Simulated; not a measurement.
# ReHg3Ru: one candidate of a structure search, part 3 of 4

Where does this trial cell of ReHg3Ru go when cell and atoms are let free?

DFT PBE, scalar-relativistic, plane waves, PAW. Earlier steps stand in the parts before.

## Step 4: Spin check on a coarse mesh

Contents of input.yaml:

```yaml
crystal:
  lattice:
    - [5.0352880041, 0.0, 0.0]
    - [0.0, 5.0352880041, 0.0]
    - [0.0, 0.0, 5.0352880041]
  atoms:
    - { symbol: Re, position: [0.0, 0.0, 0.0], spin: 1.0 }
    - { symbol: Hg, position: [0.0, 0.5, 0.5] }
    - { symbol: Hg, position: [0.5, 0.0, 0.5] }
    - { symbol: Hg, position: [0.5, 0.5, 0.0] }
    - { symbol: Ru, position: [0.5, 0.5, 0.5], spin: 1.0 }
basis:
  ecutwfc: 420
kpoints:
  mp_grid: { grid: [4, 4, 4] }
hamiltonian:
  xc: pbe
scf:
  occupations: { method: gaussian, width: 0.1 }
  lower_state_search: "off"
output:
  forces: true
  stress: true
  eigenvalues: true
  populations: true
magnetization:
  spin_polarized: true
```

Run with:

```
$ dft run input.yaml --threads 1 --pin off --max-ram 2560MiB --backend cpu --events-out ev --progress --plain --runs-dir out
```

The program printed:

```text
[... 52 lines left out ...]
SCF 1 converged in 18 iterations: F = -58178.241899 eV  dr2 = 1.44e-8
SCF converged after 18 iterations
Magnetization: 5.4606 μB (48.2303 up, 42.7697 down)
Absolute magnetization: 5.8812 μB (∫|ρ↑−ρ↓|, with the PAW one-centre terms)
Spin contamination: 0.2215 ħ² per cell (⟨S²⟩ above its minimum at these occupations)
Per-site moments (μB) at R_I (Å): [(4.212602750924489, 1.4687005958321344), (0.026831631738183107, 1.038528150845625), (0.0268316317381829, 1.038528150845625), (0.026831631738182905, 1.038528150845625), (0.8673280111579168, 1.038528150845625)]
Free energy (F): -58178.241899 eV
Harris-Foulkes:  -58178.241899 eV  (|F-HF|=7.28e-12)
Internal energy: -58178.232444 eV  (E = F + TS)
E sigma→0 (E₀):  -58178.237172 eV
Entropy (-TS):   -0.009455 eV (-1.891 meV/atom)
Fermi energy:    12.530271 eV
--- Per-component energies (eV) ---
  E_band       = -1734.654452
  E_kinetic    = 2865.282185
  E_local      = -12446.726690  (includes V_loc(G=0)·N_el)
  E_nonlocal   = 620.171050
  E_hartree    = 5122.787030
  E_xc         = -1250.534607
  E_vxc        = -1323.504261  (∫ρ·V_xc dr)
  E_paw        = -41957.356424  (= ΣΔE_a)
  E_vpaw       = -1695.450195  (= ΣTr[D̂ρ^β])
  E_aug_tail   = 0.002576  (compensation charges beyond the density's cutoff)
  E_ewald      = -11131.857563
  E_smearing   = -0.009455  (= −TS)
  E_closure    = 0.000000  (closes the sum)
  Σ components = -58178.241899   (vs F -58178.241899, Δ=0.00e0)
--- Forces (eV/Å), atoms counted from 1 ---
  atom   1  Re     0.00000000     0.00000000     0.00000000
  atom   2  Hg     0.00000000     0.00000000    -0.00000000
  atom   3  Hg     0.00000000    -0.00000000    -0.00000000
  atom   4  Hg     0.00000000     0.00000000    -0.00000000
  atom   5  Ru     0.00000000     0.00000000     0.00000000
  max |Σ_I F_I| component: 2.77e-28 eV/Å
--- Stress (GPa, compression-positive) ---
        4.855846       0.000000      -0.000000
        0.000000       4.855846       0.000000
        0.000000       0.000000       4.855846
  P = ⅓ Tr σ = 4.8558 GPa (48.558 kbar)
--- Band table (eV; the first three rows and the last of 20) ---
  k-point 0 ↑: bands = ["-102.0124", "-102.0123", "-102.0123", "-68.5127", "-59.5725", "-50.5701", "-50.5701", "-50.5701", "-50.4095", "-50.4095", "-50.4095", "-50.4089", "-50.4089", "-50.4089", "-30.6366", "-30.6366", "-30.6366", "-29.6854", "-29.6854", "-29.6854", "4.3309", "4.9024", "4.9024", "5.0483", "5.0483", "5.0483", "5.4887", "5.8633", "5.8633", "6.2166", "6.2166", "6.2166", "6.5548", "6.5548", "6.5548", "6.6593", "9.1774", "9.1774", "10.7993", "10.7993", "10.7993", "11.0827", "11.0827", "12.1144", "12.1144", "12.1144", "12.4889", "12.4889", "12.4889", "12.7701", "16.2062", "16.2062", "18.1112", "18.1112", "18.1112", "18.1432"]
  k-point 1 ↑: bands = ["-102.0124", "-102.0123", "-102.0123", "-68.5127", "-59.5730", "-50.5701", "-50.5701", "-50.5684", "-50.4095", "-50.4094", "-50.4094", "-50.4090", "-50.4090", "-50.4089", "-30.6367", "-30.6366", "-30.6366", "-29.6933", "-29.6855", "-29.6855", "4.5287", "4.9096", "5.0756", "5.2462", "5.2462", "5.2547", "5.7551", "5.9229", "5.9835", "6.1877", "6.2258", "6.2258", "6.3555", "6.3555", "6.5550", "6.5821", "8.5634", "9.3309", "10.4958", "10.4958", "10.6637", "10.7257", "10.7888", "11.2331", "11.6504", "11.6504", "12.1028", "13.3265", "13.5491", "13.5491", "16.1933", "16.8424", "17.1933", "17.1933", "17.7641", "18.0396"]
  k-point 2 ↑: bands = ["-102.0124", "-102.0123", "-102.0123", "-68.5127", "-59.5734", "-50.5701", "-50.5701", "-50.5667", "-50.4096", "-50.4092", "-50.4092", "-50.4092", "-50.4092", "-50.4089", "-30.6368", "-30.6366", "-30.6366", "-29.7012", "-29.6856", "-29.6856", "4.6252", "4.9166", "5.1044", "5.6106", "5.6106", "5.7668", "5.9223", "5.9562", "5.9562", "6.1571", "6.1629", "6.2672", "6.2672", "6.4474", "6.5551", "6.9046", "6.9800", "9.6301", "10.2263", "10.2873", "10.2873", "10.5289", "10.7342", "10.7783", "11.3893", "11.3893", "12.0914", "12.6201", "14.9763", "14.9763", "15.6927", "15.6927", "16.1806", "17.1583", "17.5258", "19.9659"]
  k-point 9 ↓: bands = ["-101.9887", "-101.9887", "-101.9887", "-66.7772", "-58.9081", "-50.5425", "-50.5415", "-50.5415", "-50.3821", "-50.3821", "-50.3821", "-50.3774", "-50.3774", "-50.3774", "-28.9943", "-28.9943", "-28.9943", "-28.3381", "-28.3381", "-28.3381", "5.4132", "5.4132", "5.4132", "5.7419", "5.9161", "5.9161", "5.9161", "5.9400", "5.9400", "5.9400", "6.3990", "6.3990", "6.5847", "6.5847", "6.5847", "9.3541", "9.3541", "9.3541", "10.3523", "10.3882", "10.3882", "10.3882", "10.8008", "10.8008", "13.3160", "13.7453", "13.7453", "13.9580", "13.9580", "13.9580", "14.0763", "14.0763", "14.0763", "22.2554", "22.2554", "22.2554"]
--- Löwdin populations: 5 sites ---
  site symbol       q [e]    m [muB]
     0     Re     14.9013     4.6632
     1     Hg     19.3719     0.0251
     2     Hg     19.3719     0.0251
     3     Hg     19.3719     0.0251
     4     Ru     16.9397     0.9174
  spilling = 0.011465 (of n_electrons = 91.000000)
```

Wall time 19 s (1 thread of Arm Neoverse V1, shared host); peak memory 0.46 GiB.

Site by site:

| atom | moment in the atom's sphere (μB) | Löwdin electrons |
| --- | --- | --- |
| Re1 | 4.21 | 14.90 |
| Hg2 | 0.03 | 19.37 |
| Hg3 | 0.03 | 19.37 |
| Hg4 | 0.03 | 19.37 |
| Ru5 | 0.87 | 16.94 |

The Löwdin counts miss 1.04 of the 91 electrons, which the atomic orbitals do not span, so they are no charges.

The same cell is solved with trial moments on Re and Ru. The largest site moment that stays is 4.21 μB and the cell's total 5.46 μB. The workflow keeps spin only above 0.25 μB on a site, so spin is kept from here on.

(Continued in part 4 of 4.)
